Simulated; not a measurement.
**HNCO (isocyanic acid) at revPBE/def2-TZVPP**

What is the electronic atomisation energy of HNCO (isocyanic acid) at revPBE/def2-TZVPP? 

The calculation is run with an electronic-structure code.

46 further runs of the same task are left out: 46 set aside as unsound or not needed.

### 1 The structure to begin with

HNCO has 4 atoms, charge 0, and is taken as a singlet. As SMILES, `N=C=O`. The shape is that of a PBE0-D4/def2-TZVP optimisation.

Bond lengths: N1–C2 1.208 Å, C2–O3 1.161 Å, N1–H4 1.004 Å. Angles: N1–C2–O3 173.0°, C2–N1–H4 125.4°.

### 2 A single-point energy at revPBE/def2-TZVPP

The input, in.yaml:

```yaml
crystal:
  periodic: [false, false, false]
  atoms:
    - symbol: "N"
      position_ang: [0.505000, -0.390800, -0.422600]
    - symbol: C
      position_ang: [-0.462300, 0.160800, 0.046400]
    - symbol: O
      position_ang: [-1.461800, 0.645200, 0.383400]
    - symbol: H
      position_ang: [1.419000, -0.415200, -0.007200]
basis:
  gaussian:
    orbitals: def2-TZVPP
hamiltonian:
  xc: {name: revPBE}
accuracy: high
output:
  orbitals: {seedname: orbitals}
```

Command:

```
dft run in.yaml --threads 1 --pin off --max-ram 3480MiB --events-out events.jsonl --progress --plain --runs-dir runs
```

Standard output:

```text
Warning: RAYON_NUM_THREADS=1 ignored (pool sized by the plan → 1); use --threads N
Functional definition: revPBE
  name "revPBE"
  parameter kappa = 1.245
  parameter beta = 0.06672455060314922
  exchange = pbe_x(kappa = kappa, mu = beta*pi^2/3)
  correlation = pbe_c(beta = beta)
1681 factors; integrals over basis functions are off by at most 3.4e-9 eV
mean field evaluation 1: about -4584.1011 eV, gradient 6.3e1 eV
mean field evaluation 2: about -4570.2913 eV, gradient 9.9e1 eV
mean field evaluation 4: about -4590.7239 eV, gradient 1.3e1 eV
mean field evaluation 8: about -4591.0212 eV, gradient 5.1e-1 eV
mean field evaluation 16: about -4591.0218 eV, gradient 3.6e-6 eV
mean field -4591.02176361 eV, -168.7169379063 hartree, gradient 1.2e-8 eV, S^2 0.000000; 0 other end points of the search recorded, 0 dependent functions left out
reference -4591.02176662 eV, -168.7169380170 hartree; 11, 11 occupied and 96, 96 virtual orbitals, 1681 factors
Total energy: -4591.02176662 eV, -168.7169380170 hartree
```

Wall time 3.6 s (1 thread of Arm Neoverse V1, shared host); peak memory 0.21 GiB.

### 3 The C atom, same level

The input, run.yaml:

```yaml
basis:
  gaussian:
    orbitals: def2-TZVPP
crystal:
  periodic: [false, false, false]
  atoms:
    - {symbol: C, position_ang: [0.000000, 0.000000, 0.000000]}
hamiltonian:
  xc: {name: revPBE}
magnetization:
  spin_polarized: true
  initial_magnetization: 2
accuracy: high
```

Run the same way, it converges to -37.84560 Eh (log not shown).

### 4 The H atom at the same level

The input, input.yaml:

```yaml
crystal:
  periodic: [false, false, false]
  atoms:
    - {symbol: H, position_ang: [0.000000, 0.000000, 0.000000]}
basis:
  gaussian: {orbitals: def2-TZVPP}
magnetization: {spin_polarized: true, initial_magnetization: 1}
hamiltonian: {xc: {name: revPBE}}
accuracy: high
```

Run the same way, it converges to -0.50412 Eh (log not shown).

### 5 The N atom at the same level

The input, job.yaml:

```yaml
crystal:
  periodic: [false, false, false]
  atoms:
    - symbol: N
      position_ang: [0.000000, 0.000000, 0.000000]
basis:
  gaussian: {orbitals: def2-TZVPP}
total_charge: 0
hamiltonian: {xc: {name: revPBE}}
magnetization: {spin_polarized: true, initial_magnetization: 3}
accuracy: high
```

Command:

```
dft run job.yaml --threads 1 --pin off --max-ram 3480MiB --events-out events.jsonl --progress --plain --runs-dir runs
```

Standard output:

```text
Warning: RAYON_NUM_THREADS=1 ignored (pool sized by the plan → 1); use --threads N
[... 6 set-up lines as earlier in the session ...]
312 factors; integrals over basis functions are off by at most 3.3e-9 eV
mean field evaluation 1: about -1485.0852 eV, gradient 8.7e0 eV
mean field evaluation 2: about -1485.1502 eV, gradient 7.6e0 eV
mean field evaluation 4: about -1485.4078 eV, gradient 1.5e-1 eV
mean field evaluation 8: about -1485.4075 eV, gradient 6.9e-4 eV
mean field -1485.40746397 eV, -54.5877174557 hartree, gradient 1.2e-8 eV, S^2 3.752619; 0 other end points of the search recorded, 0 dependent functions left out
reference -1485.40746600 eV, -54.5877175300 hartree; 5, 2 occupied and 26, 29 virtual orbitals, 312 factors
Total energy: -1485.40746600 eV, -54.5877175300 hartree
```

Run time: 0.42 s. Hardware: 1 thread of Arm Neoverse V1, shared host.

### 6 The O atom at the same level

The input, in.yaml:

```yaml
crystal:
  periodic: [false, false, false]
  atoms:
    - {symbol: O, position_ang: [0.000000, 0.000000, 0.000000]}
basis:
  gaussian:
    orbitals: def2-TZVPP
accuracy: high
hamiltonian:
  xc: {name: revPBE}
magnetization:
  spin_polarized: true
  initial_magnetization: 2
```

Run the same way, it converges to -75.07119 Eh (log not shown).

### 7 Outcome

Level: revPBE/def2-TZVPP.

```
                     quantity          value
       molecule: total energy  -168.71694 Eh
        molecule: HOMO energy       -7.30 eV
        molecule: LUMO energy       -0.80 eV
      molecule: HOMO–LUMO gap        6.50 eV
         C atom: total energy   -37.84560 Eh
                 C atom: ⟨S²⟩          2.003
         H atom: total energy    -0.50412 Eh
                 H atom: ⟨S²⟩          0.750
         N atom: total energy   -54.58772 Eh
                 N atom: ⟨S²⟩          3.753
         O atom: total energy   -75.07119 Eh
                 O atom: ⟨S²⟩          2.003
electronic atomisation energy      19.274 eV
```

Taking the molecule apart into free atoms costs 19.27 eV (444 kcal/mol), before zero-point energy and without spin-orbit coupling.
